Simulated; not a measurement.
# Si2C: one candidate of a structure search, part 2 of 4

Aim: relax a trial structure of Si2C and see where it ends, then test the end with a random kick.

DFT PBE, scalar-relativistic, plane waves, PAW. Earlier steps stand in the parts before.

### Step 4. A loose first relaxation

File input.yaml:

```yaml
crystal:
  lattice:
    - [2.40881356, 0.0, 0.0]
    - [-1.20440678, 2.08609374, 0.0]
    - [0.0, 0.0, 16.0]
  atoms:
    - { symbol: Si, position: [0.33333333, 0.66666667, 0.4430482] }
    - { symbol: Si, position: [0.66666667, 0.33333333, 0.5569518] }
    - { symbol: C, position: [0.0, 0.0, 0.5] }
  periodic: [true, true, false]
basis:
  ecutwfc: 420
kpoints:
  mp_grid: { grid: [12, 12, 1] }
hamiltonian:
  xc: pbe
scf:
  occupations: { method: gaussian, width: 0.1 }
  lower_state_search: "off"
output:
  forces: true
  stress: true
  eigenvalues: true
relax:
  adjacent_minimum: "off"
  f_tol: 0.04
  max_steps: 70
  cell: { stress_2d_tol: 0.16 }
```

The run is started by

```
dft run input.yaml --threads 1 --pin off --max-ram 2048MiB --backend cpu --events-out ev --progress --plain --runs-dir out
```

The program printed:

```text
Warning: crystal.periodic: the lattice vector that does not repeat stood 0.000° off the slab's normal, 16.000 Å along it as the deck builds it. The run solves the slab on a vector along the normal, 27.445 Å long, with every atom where it was (on the deck's vector they left 14.18 Å outside them, and the widest stretch free of ions among them is 0.91 Å). A fractional position that the run reports is one of the run's cell, which starts as this one, and not of the deck's: it goes into a deck with that cell's vectors. The slab on that cell runs as it stands in a deck that lists each atom with its symbol and moment, types crystal.periodic and leaves out crystal.checkpoint, crystal.saddle_side, crystal.structure_sha256, crystal.space_group, crystal.setting, crystal.reduce_to_primitive, crystal.supercell, crystal.defects and each atom's wyckoff. Where those keys changed the vectors of the plane, lay the indices of each lattice_plane and lattice_line anew on these rows. Along the normal they count this vector already. An outside_sphere can name other atoms there (type this run's as sites). In the order of the run's atom list the slab is: crystal.lattice: [[2.40881356, 0.0, 0.0], [-1.20440678, 2.08609374, 0.0], [0.0, -0.0, 27.4449152]]; position: [0.33333333000000004, 0.6666666700000001, 0.25829087640977666]; position: [0.66666667, 0.33333333000000004, 0.32469507502796]; position: [0.0, 0.0, 0.29149297571886834];
Warning: RAYON_NUM_THREADS=1 ignored (pool sized by the plan → 1); use --threads N
crystal.periodic: the lattice vector that does not repeat stood 0.000° off the slab's normal, 16.000 Å along it as the deck builds it. The run solves the slab on a vector along the normal, 27.445 Å long, with every atom where it was (on the deck's vector they left 14.18 Å outside them, and the widest stretch free of ions among them is 0.91 Å). A fractional position that the run reports is one of the run's cell, which starts as this one, and not of the deck's: it goes into a deck with that cell's vectors. The slab on that cell runs as it stands in a deck that lists each atom with its symbol and moment, types crystal.periodic and leaves out crystal.checkpoint, crystal.saddle_side, crystal.structure_sha256, crystal.space_group, crystal.setting, crystal.reduce_to_primitive, crystal.supercell, crystal.defects and each atom's wyckoff. Where those keys changed the vectors of the plane, lay the indices of each lattice_plane and lattice_line anew on these rows. Along the normal they count this vector already. An outside_sphere can name other atoms there (type this run's as sites). In the order of the run's atom list the slab is: crystal.lattice: [[2.40881356, 0.0, 0.0], [-1.20440678, 2.08609374, 0.0], [0.0, -0.0, 27.4449152]]; position: [0.33333333000000004, 0.6666666700000001, 0.25829087640977666]; position: [0.66666667, 0.33333333000000004, 0.32469507502796]; position: [0.0, 0.0, 0.29149297571886834];
Engine: dft, x86_64-unknown-linux-gnu
Pseudopotentials: kind: paw
Pseudopotential: Si, paw, valence charge 4, recommended cutoff 420 eV (normal), Si.paw
Pseudopotential: C, paw, valence charge 4, recommended cutoff 420 eV (normal), C.paw
Functional definition: PBE
  parameter kappa = 0.804
  parameter beta = 0.06672455060314922
  exchange = pbe_x(kappa = kappa, mu = beta*pi^2/3)
  correlation = pbe_c(beta = beta)
Crystal: 3 atoms, lattice volume = 137.911 Å³
Basis set: ecut = 420 eV, 2593 PW (Γ), exchange–correlation on 36×36×384 points (8 copies of the dense FFT grid, shifted against one another)
Bands: 10, of which v1, the nominal top of the filled ones, is band 6 counted from 1 (5 counted from 0)
Symmetry: 12 space group operations
Space group: P-3m1 (ITA 164), of the structure as read, at distance tolerance 5.2e-5 Å
k-points: 19 of 144
Non-local potential: Si, projectors of the file, l = 0: 2, l = 1: 2, l = 2: 2
Non-local potential: C, projectors of the file, l = 0: 2, l = 1: 2, l = 2: 1
PAW form: soft (Blöchl's): semilocal exchange-correlation on the pseudo side does not see the compensation charge
PAW one-centre angular grid: Si, 110 points (default); XC on 64 Gauss nodes
PAW one-centre angular grid: C, 110 points (default); XC on 64 Gauss nodes
Initial density: superposition of atomic densities (neutral atoms: chi_scale 0, normalization atom), corrected by the library's trained network
Initial wavefunctions: pseudopotential atomic-orbital guess
Functional: x = pbe(κ = 0.804, μ = 0.2195149727645171), c = pbe(β = 0.06672455060314922)
SCF iter   1: F=—  HF=-1512.778542 eV  |F-HF|=—  |Δ(HF+E_count)|=         —  Δρ=1.35e-2  dr2=4.78e-1  ethr=1.77e-3  ⟨swp⟩=16.5  Hψ=3211  notcnv=0
preconditioner: auto → LDOS  [insulator: Δε(μ)=0.391 eV  Ē_g=13.061 eV  σ=0.100 eV  W_gap=0.62  n_scr=14 (ndim 8)  ℏωp=10.6 eV  f_vac=0.748  D(μ)=0.64/eV (n_scr^D=8)  ε∞_Penn≈1.7  β→1.0]
SCF iter   2: F=—  HF=-1512.692365 eV  |F-HF|=—  |Δ(HF+E_count)|=   8.62e-2  Δρ=7.01e-3  dr2=1.51e-1  ethr=1.77e-3  ⟨swp⟩=6.5  Hψ=956  notcnv=0
SCF iter   3: F=—  HF=-1512.653928 eV  |F-HF|=—  |Δ(HF+E_count)|=   3.84e-2  Δρ=9.72e-4  dr2=1.24e-3  ethr=1.26e-3  ⟨swp⟩=4.4  Hψ=576  notcnv=0
SCF iter   4: F=—  HF=-1512.654583 eV  |F-HF|=—  |Δ(HF+E_count)|=   6.55e-4  Δρ=3.77e-4  dr2=1.57e-4  ethr=1.04e-5  ⟨swp⟩=4.4  Hψ=608  notcnv=0
SCF iter   5: F=—  HF=-1512.654595 eV  |F-HF|=—  |Δ(HF+E_count)|=   1.12e-5  Δρ=8.22e-5  dr2=5.94e-6  ethr=1.31e-6  ⟨swp⟩=3.5  Hψ=424  notcnv=0
SCF iter   6: F=—  HF=-1512.654613 eV  |F-HF|=—  |Δ(HF+E_count)|=   1.87e-5  Δρ=1.78e-5  dr2=3.18e-7  ethr=4.95e-8  ⟨swp⟩=4.1  Hψ=473  notcnv=0
iter 7 did not close the SCF: its close was put off until two iterations running show no level that it waits for move by more than its bar (scf_convergence_deferred on its scf_iter line)
SCF iter   7: F=-1512.654614 eV  HF=-1512.654614 eV  |F-HF|=1.55e-8  |Δ(HF+E_count)|=   4.46e-7  Δρ=1.21e-6  dr2=1.30e-9  ethr=8.33e-10  ⟨swp⟩=19.2  Hψ=2163  notcnv=0
iter 8 did not close the SCF: its close was put off until two iterations running show no level that it waits for move by more than its bar (scf_convergence_deferred on its scf_iter line)
SCF iter   8: F=-1512.654614 eV  HF=-1512.654614 eV  |F-HF|=4.10e-10  |Δ(HF+E_count)|=   1.56e-8  Δρ=1.68e-7  dr2=2.39e-11  ethr=1.09e-11  ⟨swp⟩=4.7  Hψ=942  notcnv=0
SCF iter   9: F=-1512.654614 eV  HF=-1512.654614 eV  |F-HF|=8.87e-12  |Δ(HF+E_count)|=  4.03e-10  Δρ=3.28e-8  dr2=1.29e-12  ethr=1.00e-12  ⟨swp⟩=2.7  Hψ=673  notcnv=0
SCF 1 converged in 9 iterations: F = -1512.654614 eV  dr2 = 1.29e-12
relax step   1: F+E_penalty+E_count = -1512.65461381 eV  Δ(F+E_penalty+E_count) = +0.000e0 eV  max|allowed force component| = 1.595e1 eV/Å  Δτ_max = 0.0000 Å  P = +91.967 N/m  Ω = 137.911 Å³  fix = [c, alpha, beta]  reactions: c +0.000 N/m  (9 SCF iters, dr2 threshold 1.00e-7 eV, accepted)
Crystal: 3 atoms, lattice volume = 149.064 Å³
Basis set: ecut = 420 eV, 2905 PW (Γ), exchange–correlation on 36×36×384 points (8 copies of the dense FFT grid, shifted against one another)
Initial density: handed on by an earlier stage of this run
Initial wavefunctions: those handed on with the density
SCF iter   1: F=—  HF=-1516.414447 eV  |F-HF|=—  |Δ(HF+E_count)|=         —  Δρ=1.66e-2  dr2=6.82e-1  ethr=3.10e-3  ⟨swp⟩=13.3  Hψ=2266  notcnv=0
preconditioner: auto → LDOS  [insulator: Δε(μ)=0.498 eV  Ē_g=12.664 eV  σ=0.100 eV  W_gap=0.57  n_scr=14 (ndim 8)  ℏωp=10.5 eV  f_vac=0.755  D(μ)=1.34/eV (n_scr^D=10)  ε∞_Penn≈1.7  β→1.0]
SCF iter   2: F=—  HF=-1516.217711 eV  |F-HF|=—  |Δ(HF+E_count)|=   1.97e-1  Δρ=6.06e-3  dr2=3.43e-2  ethr=3.10e-3  ⟨swp⟩=5.0  Hψ=757  notcnv=0
SCF iter   3: F=—  HF=-1516.214722 eV  |F-HF|=—  |Δ(HF+E_count)|=   2.99e-3  Δρ=8.40e-4  dr2=7.96e-4  ethr=2.86e-4  ⟨swp⟩=3.3  Hψ=625  notcnv=0
SCF iter   4: F=—  HF=-1516.214733 eV  |F-HF|=—  |Δ(HF+E_count)|=   1.08e-5  Δρ=1.31e-4  dr2=1.08e-4  ethr=6.64e-6  ⟨swp⟩=3.5  Hψ=461  notcnv=0
SCF iter   5: F=—  HF=-1516.214710 eV  |F-HF|=—  |Δ(HF+E_count)|=   2.28e-5  Δρ=3.95e-5  dr2=2.28e-6  ethr=8.97e-7  ⟨swp⟩=3.2  Hψ=339  notcnv=0
iter 6 did not close the SCF: its close was put off until two iterations running show no level that it waits for move by more than its bar (scf_convergence_deferred on its scf_iter line)
SCF iter   6: F=-1516.214715 eV  HF=-1516.214715 eV  |F-HF|=2.96e-7  |Δ(HF+E_count)|=   4.87e-6  Δρ=1.01e-5  dr2=2.06e-7  ethr=2.50e-9  ⟨swp⟩=18.9  Hψ=2192  notcnv=0
iter 7 did not close the SCF: its close was put off until two iterations running show no level that it waits for move by more than its bar (scf_convergence_deferred on its scf_iter line)
SCF iter   7: F=-1516.214715 eV  HF=-1516.214715 eV  |F-HF|=3.06e-8  |Δ(HF+E_count)|=   2.96e-7  Δρ=1.90e-6  dr2=6.10e-9  ethr=1.72e-9  ⟨swp⟩=7.1  Hψ=1257  notcnv=0
SCF iter   8: F=-1516.214715 eV  HF=-1516.214715 eV  |F-HF|=2.35e-9  |Δ(HF+E_count)|=   3.03e-8  Δρ=1.67e-7  dr2=2.53e-11  ethr=5.09e-11  ⟨swp⟩=4.9  Hψ=1086  notcnv=0
SCF 2 converged in 8 iterations: F = -1516.214715 eV  dr2 = 2.53e-11
relax step   2: F+E_penalty+E_count = -1516.21471518 eV  Δ(F+E_penalty+E_count) = -3.560e0 eV  max|allowed force component| = 1.014e1 eV/Å  Δτ_max = 0.0672 Å  P = +55.173 N/m  Ω = 149.064 Å³  energy of the carried Pulay correction = -3.148e-3 eV  fix = [c, alpha, beta]  reactions: c +0.000 N/m  (8 SCF iters, dr2 threshold 3.00e-7 eV, accepted)
Crystal: 3 atoms, lattice volume = 163.404 Å³
Basis set: ecut = 420 eV, 3265 PW (Γ), exchange–correlation on 36×36×384 points (8 copies of the dense FFT grid, shifted against one another)
SCF iter   1: F=—  HF=-1519.229480 eV  |F-HF|=—  |Δ(HF+E_count)|=         —  Δρ=1.83e-2  dr2=7.25e-1  ethr=3.10e-3  ⟨swp⟩=13.2  Hψ=2296  notcnv=0
preconditioner: auto → LDOS  [metal: Δε(μ)=0.121 eV  Ē_g=11.280 eV  σ=0.100 eV  W_gap=0.49  n_scr=14 (ndim 8)  ℏωp=10.1 eV  f_vac=0.743  D(μ)=1.21/eV (n_scr^D=10)  β→1.0]
SCF iter   2: F=—  HF=-1519.037093 eV  |F-HF|=—  |Δ(HF+E_count)|=   1.92e-1  Δρ=6.03e-3  dr2=4.00e-2  ethr=3.10e-3  ⟨swp⟩=3.7  Hψ=629  notcnv=0
SCF iter   3: F=—  HF=-1519.031706 eV  |F-HF|=—  |Δ(HF+E_count)|=   5.39e-3  Δρ=2.04e-3  dr2=6.27e-3  ethr=3.34e-4  ⟨swp⟩=3.7  Hψ=594  notcnv=0
SCF iter   4: F=—  HF=-1519.030471 eV  |F-HF|=—  |Δ(HF+E_count)|=   1.23e-3  Δρ=3.67e-4  dr2=2.41e-4  ethr=5.23e-5  ⟨swp⟩=3.1  Hψ=409  notcnv=0
SCF iter   5: F=—  HF=-1519.030451 eV  |F-HF|=—  |Δ(HF+E_count)|=   2.01e-5  Δρ=5.55e-5  dr2=4.64e-6  ethr=2.01e-6  ⟨swp⟩=3.7  Hψ=421  notcnv=0
SCF iter   6: F=—  HF=-1519.030460 eV  |F-HF|=—  |Δ(HF+E_count)|=   9.00e-6  Δρ=1.29e-5  dr2=3.58e-7  ethr=2.50e-9  ⟨swp⟩=17.7  Hψ=2087  notcnv=0
iter 7 did not close the SCF: its close was put off until two iterations running show no level that it waits for move by more than its bar (scf_convergence_deferred on its scf_iter line)
SCF iter   7: F=-1519.030460 eV  HF=-1519.030460 eV  |F-HF|=4.90e-8  |Δ(HF+E_count)|=   5.95e-7  Δρ=2.88e-6  dr2=1.35e-8  ethr=2.50e-9  ⟨swp⟩=10.0  Hψ=1235  notcnv=0
SCF iter   8: F=-1519.030460 eV  HF=-1519.030460 eV  |F-HF|=7.02e-10  |Δ(HF+E_count)|=   5.14e-8  Δρ=2.02e-7  dr2=1.24e-10  ethr=1.12e-10  ⟨swp⟩=5.2  Hψ=1054  notcnv=0
SCF 3 converged in 8 iterations: F = -1519.030460 eV  dr2 = 1.24e-10
relax step   3: F+E_penalty+E_count = -1519.03046032 eV  Δ(F+E_penalty+E_count) = -2.816e0 eV  max|allowed force component| = 3.252e0 eV/Å  Δτ_max = 0.1207 Å  P = +25.341 N/m  Ω = 163.404 Å³  energy of the carried Pulay correction = -6.854e-3 eV  fix = [c, alpha, beta]  reactions: c +0.000 N/m  (8 SCF iters, dr2 threshold 3.00e-7 eV, accepted)
[... from here on, the SCF cycles and remarks between the steps are left out ...]
relax step   4: F+E_penalty+E_count = -1519.78388910 eV  Δ(F+E_penalty+E_count) = -7.534e-1 eV  max|allowed force component| = 1.346e0 eV/Å  Δτ_max = 0.0404 Å  P = +9.827 N/m  Ω = 178.343 Å³  energy of the carried Pulay correction = -1.036e-2 eV  fix = [c, alpha, beta]  reactions: c +0.000 N/m  (8 SCF iters, dr2 threshold 3.00e-7 eV, accepted)
relax step   5: F+E_penalty+E_count = -1519.97207551 eV  Δ(F+E_penalty+E_count) = -1.882e-1 eV  max|allowed force component| = 2.718e-1 eV/Å  Δτ_max = 0.0294 Å  P = +2.624 N/m  Ω = 188.777 Å³  energy of the carried Pulay correction = -1.263e-2 eV  fix = [c, alpha, beta]  reactions: c +0.000 N/m  (8 SCF iters, dr2 threshold 3.00e-7 eV, accepted)
relax step   6: F+E_penalty+E_count = -1519.98255293 eV  Δ(F+E_penalty+E_count) = -1.048e-2 eV  max|allowed force component| = 2.505e-1 eV/Å  Δτ_max = 0.0019 Å  P = -0.788 N/m  Ω = 195.255 Å³  energy of the carried Pulay correction = -1.396e-2 eV  fix = [c, alpha, beta]  reactions: c -0.000 N/m  (6 SCF iters, dr2 threshold 3.00e-7 eV, accepted)
relax step   7: F+E_penalty+E_count = -1519.98682744 eV  Δ(F+E_penalty+E_count) = -4.275e-3 eV  max|allowed force component| = 6.267e-2 eV/Å  Δτ_max = 0.0122 Å  P = -0.046 N/m  Ω = 193.538 Å³  energy of the carried Pulay correction = -1.361e-2 eV  fix = [c, alpha, beta]  reactions: c -0.000 N/m  (7 SCF iters, dr2 threshold 3.00e-7 eV, accepted)
relax step   8: F+E_penalty+E_count = -1519.98698334 eV  Δ(F+E_penalty+E_count) = -1.559e-4 eV  max|allowed force component| = 1.386e-3 eV/Å  Δτ_max = 0.0023 Å  P = -0.007 N/m  Ω = 193.497 Å³  energy of the carried Pulay correction = -1.360e-2 eV  fix = [c, alpha, beta]  reactions: c -0.000 N/m  (4 SCF iters, dr2 threshold 2.45e-7 eV, accepted)
relax step   9: F+E_penalty+E_count = -1520.07895162 eV  Δ(F+E_penalty+E_count) = -9.197e-2 eV  max|allowed force component| = 2.487e-3 eV/Å  Δτ_max = 0.0000 Å  P = +1.382 N/m  Ω = 193.497 Å³  fix = [c, alpha, beta]  reactions: c +0.000 N/m  stress off target by 1.38e0 N/m on what of the cell is left free  SCF on the basis re-selected at this cell (its energy is not comparable with the rows above)  (7 SCF iters)
relax step  10: F+E_penalty+E_count = -1520.08309982 eV  Δ(F+E_penalty+E_count) = -4.148e-3 eV  max|allowed force component| = 1.211e-4 eV/Å  Δτ_max = 0.0009 Å  P = +0.165 N/m  Ω = 196.169 Å³  energy of the carried Pulay correction = -5.010e-4 eV  fix = [c, alpha, beta]  reactions: c +0.000 N/m  (6 SCF iters, dr2 threshold 3.00e-7 eV, accepted)
relax step  11: F+E_penalty+E_count = -1520.08309586 eV  Δ(F+E_penalty+E_count) = +3.961e-6 eV  max|allowed force component| = 7.422e-4 eV/Å  Δτ_max = 0.0002 Å  P = +0.003 N/m  Ω = 196.543 Å³  energy of the carried Pulay correction = -5.759e-4 eV  fix = [c, alpha, beta]  reactions: c +0.000 N/m  (5 SCF iters, dr2 threshold 4.87e-8 eV, accepted)
iter 1 solved again at ethr=2.24e-7 eV; its pass at ethr=3.10e-3 eV (dr2=2.69e-5 eV) is discarded
SCF iter   1: F=—  HF=-1520.083646 eV  |F-HF|=—  |Δ(HF+E_count)|=         —  Δρ=2.18e-5  dr2=1.38e-7  ethr=2.24e-7  ⟨swp⟩=5.7  Hψ=3426  notcnv=0
preconditioner: auto → none  [insulator: Δε(μ)=0.349 eV  Ē_g=10.113 eV  σ=0.100 eV  W_gap=0.99  n_scr=14 (ndim 8)  ℏωp=9.2 eV  f_vac=0.733  D(μ)=0.04/eV (n_scr^D=0)  ε∞_Penn≈1.8]
SCF iter   2: F=—  HF=-1520.083686 eV  |F-HF|=—  |Δ(HF+E_count)|=   4.02e-5  Δρ=1.06e-5  dr2=2.80e-8  ethr=1.15e-9  ⟨swp⟩=4.1  Hψ=486  notcnv=0
SCF iter   3: F=—  HF=-1520.083689 eV  |F-HF|=—  |Δ(HF+E_count)|=   2.55e-6  Δρ=2.97e-6  dr2=1.24e-8  ethr=2.34e-10  ⟨swp⟩=3.1  Hψ=385  notcnv=0
SCF iter   4: F=—  HF=-1520.083689 eV  |F-HF|=—  |Δ(HF+E_count)|=   3.19e-7  Δρ=8.17e-7  dr2=2.21e-9  ethr=1.04e-10  ⟨swp⟩=3.2  Hψ=384  notcnv=0
iter 5 met the thresholds in force, and the SCF goes on: an eigenvalue changes by 2.87 meV, over its tolerance of 1.07 meV (output.eigenvalues, Limitations)
SCF iter   5: F=-1520.083689 eV  HF=-1520.083689 eV  |F-HF|=4.16e-9  |Δ(HF+E_count)|=   2.54e-8  Δρ=2.56e-7  dr2=1.20e-10  ethr=1.83e-12  ⟨swp⟩=10.6  Hψ=1531  notcnv=0
SCF iter   6: F=-1520.083689 eV  HF=-1520.083689 eV  |F-HF|=1.55e-11  |Δ(HF+E_count)|=   4.22e-9  Δρ=2.83e-8  dr2=1.22e-12  ethr=1.00e-12  ⟨swp⟩=4.8  Hψ=1011  notcnv=0
SCF 12 converged in 6 iterations: F = -1520.083689 eV  dr2 = 1.22e-12
relax step  12: F+E_penalty+E_count = -1520.08368887 eV  Δ(F+E_penalty+E_count) = -5.930e-4 eV  max|allowed force component| = 5.882e-4 eV/Å  Δτ_max = 0.0000 Å  P = +0.005 N/m  Ω = 196.543 Å³  fix = [c, alpha, beta]  reactions: c +0.000 N/m  stress off target by 4.89e-3 N/m on what of the cell is left free  SCF on the basis re-selected at this cell (its energy is not comparable with the rows above)  (6 SCF iters)
basis re-selected at this cell: Δ(F+E_penalty+E_count) = -5.930e-4 eV, ΔP = +0.002 N/m vs the last step (what re-selecting the basis moved, of the pressure what is left beyond the Pulay correction that the steps carried, after the strain that the cell walked since its last selection, with what the two solves' SCF thresholds leave and, on support functions, any second-order correction that the steps lacked; it is no measure of the basis error at this ecutwfc). This SCF's stress stands 4.89e-3 N/m from its target on what of the cell is left free (relax.cell.stress_2d_tol is 1.60e-1 N/m) and its largest allowed force component is 5.88e-4 eV/Å (relax.f_tol is 4.00e-2 eV/Å): within both
SCF converged after 6 iterations
an eigenvalue changed by more than its tolerance at an iteration that met the thresholds in force, so the SCF went on 1 time: the last check found none over its tolerance
Free energy (F): -1520.083689 eV
Harris-Foulkes:  -1520.083689 eV  (|F-HF|=1.55e-11)
Internal energy: -1520.083495 eV  (E = F + TS)
E sigma→0 (E₀):  -1520.083592 eV
Entropy (-TS):   -0.000194 eV (-0.065 meV/atom)
Fermi energy:    -5.308543 eV
--- Per-component energies (eV) ---
  E_band       = -139.818114
  E_kinetic    = 172.250249
  E_local      = -10271.457243  (includes V_loc(G=0)·N_el)
  E_nonlocal   = 77.474985
  E_hartree    = 5023.241754
  E_xc         = -159.558856
  E_vxc        = -154.477020  (∫ρ·V_xc dr)
  E_paw        = -1123.220547  (= ΣΔE_a)
  E_vpaw       = -10.092617  (= ΣTr[D̂ρ^β])
  E_aug_tail   = 0.000021  (compensation charges beyond the density's cutoff)
  E_ewald      = 4761.186140
  E_smearing   = -0.000194  (= −TS)
  E_closure    = 0.000000  (closes the sum)
  Σ components = -1520.083689   (vs F -1520.083689, Δ=0.00e0)
--- Forces (eV/Å), atoms counted from 1 ---
  atom   1  Si    -0.00000000    -0.00000000    -0.00058821
  atom   2  Si     0.00000000     0.00000000     0.00058821
  atom   3  C      0.00000000     0.00000000     0.00000000
  max |Σ_I F_I| component: 2.63e-31 eV/Å
--- 2D stress c σ (N/m, compression-positive) ---
        0.004890      -0.000000       0.000000
       -0.000000       0.004890       0.000000
        0.000000       0.000000       0.000000
  P = ½ c Tr σ = 0.0049 N/m
--- Band table (eV; the first three rows and the last of 19) ---
  k-point 0: bands = ["-22.1604", "-16.1431", "-10.5918", "-6.5408", "-6.1897", "-6.1897", "-1.0368 (-1.0375°)", "-0.4078 (-0.4180°)", "0.5324", "0.8317"]
  k-point 1: bands = ["-22.0163", "-15.9897", "-10.4496", "-6.9601", "-6.4413", "-6.4345", "-0.8724 (-0.8731°)", "-0.2833 (-0.2915°)", "0.2047", "0.7104"]
  k-point 2: bands = ["-21.5864", "-15.5328", "-10.0598", "-8.6759", "-7.0037", "-6.1884", "-1.2451 (-1.2451°)", "-0.4885 (-0.4888°)", "-0.1969", "0.5755"]
  k-point 18: bands = ["-17.0896", "-14.0610", "-14.0610", "-10.8248", "-7.5409", "-7.5409", "-3.8928", "-3.8928", "-2.6071", "0.5003"]
  ° read free of the cell's end (the report's vacuum.weakly_bound_levels)
--- Relaxed structure (10 steps of the walk, 10 accepted, 2 SCFs on fresh bases) ---
  F+E_penalty+E_count = -1520.08368887 eV   max|allowed force component| = 5.882e-4 eV/Å   (the final SCF, on the basis selected at the relaxed cell)
  cell:  # Å, volume = 196.5428 Å³
    - [2.875625559189448, -4.320054335120413e-33, -1.687627641014463e-126]
    - [-1.437812779594724, 2.490364786029894, -4.264887808544434e-126]
    - [-1.922805410135245e-125, -6.721073000671969e-125, 27.4449152]
  atoms:
    - { symbol: Si, position: [0.33333333333333337, 0.6666666666666667, 0.24864500972174253] }
    - { symbol: Si, position: [0.6666666666666667, 0.33333333333333337, 0.33434094171599416] }
    - { symbol: C, position: [1.301882342692957e-34, 2.0516069067082506e-35, 0.29149297571886834] }
```

It took 32 s on 1 thread of Intel Xeon Platinum 8488C (Sapphire Rapids), shared host; peak memory 0.47 GiB.

The steps of the relaxation:

```tsv
step	energy from step 1 (eV/cell)	largest force component (eV/Å)	area (Å²)
1	0.0000	15.9548	5.025
2	-3.5601	10.1353	5.431
3	-6.3758	3.2516	5.954
4	-7.1293	1.3456	6.498
5	-7.3175	0.2718	6.878
6	-7.3279	0.2505	7.114
7	-7.3322	0.0627	7.052
8	-7.3324	0.0014	7.050
9	-7.4243	0.0025	7.050
10	-7.4285	0.0001	7.148
11	-7.4285	0.0007	7.161
12	-7.4291	0.0006	7.161
```

Step 1 is the start. The plane-wave basis is chosen anew at steps 9, 12, where the geometry repeats and the energy can jump. The program itself set the box along c to 27.4 Å, to cut off the images.

```tsv
	before	after
a (Å)	2.409	2.876
b (Å)	2.409	2.876
γ (°)	120.0	120.0
area (Å²/atom)	1.68	2.39
thickness between outermost nuclei (Å)	1.82	2.35
shortest distance (Å)	1.663	2.035
layer group	p-3m1 (No. 72)	p-3m1 (No. 72)
```

(Part 2 of 4 ends here.)
